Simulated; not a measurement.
# ZrNb: the cost of one run

Computed with an electronic-structure code (DFT r2SCAN, scalar-relativistic, plane waves, PAW, unless a step's input says otherwise).

### Step 1. The structure to begin with

Symmetry: Cmmm, No. 65, orthorhombic system. The conventional cell has a = 3.440 Å, b = 4.879 Å, c = 4.869 Å, α = 90.00°, β = 90.00°, γ = 90.00°. Zr (site symmetry mmm) is surrounded by 4 Nb at 2.98 Å and 4 Zr at 2.99 Å. Around Nb (site symmetry mmm) lie 4 Zr at 2.98 Å and 4 Nb at 2.99 Å.

Coordinates:

```xyz
2
Lattice="1.7202 -2.4396 0.0000 1.7202 2.4396 0.0000 0.0000 0.0000 4.8695" Properties=species:S:1:pos:R:3 pbc="T T T"
Zr    1.7202    0.0000    2.4347
Nb    0.0000    0.0000    0.0000
```

The structure comes from the Materials Project (structure only).

### Step 2. Quick check of gap, pressure and forces

Contents of input.yaml:

```yaml
crystal:
  lattice:
    - [1.720188, -2.439556, 0.0]
    - [1.720188, 2.439556, 0.0]
    - [0.0, 0.0, 4.869488]
  atoms:
    - { symbol: Zr, position: [0.5, 0.5, 0.5] }
    - { symbol: Nb, position: [0.0, 0.0, 0.0] }
basis:
  ecutwfc: 500
kpoints:
  mp_grid: { grid: [6, 6, 4] }
hamiltonian:
  xc: r2scan
scf:
  occupations: { method: gaussian, width: 0.1 }
output:
  forces: true
  stress: true
  eigenvalues: true
```

Q: Estimate wall time and peak memory on 1 thread of an x86-64 CPU, shared host.

About 2.4 s, with a peak of 0.53 GiB.
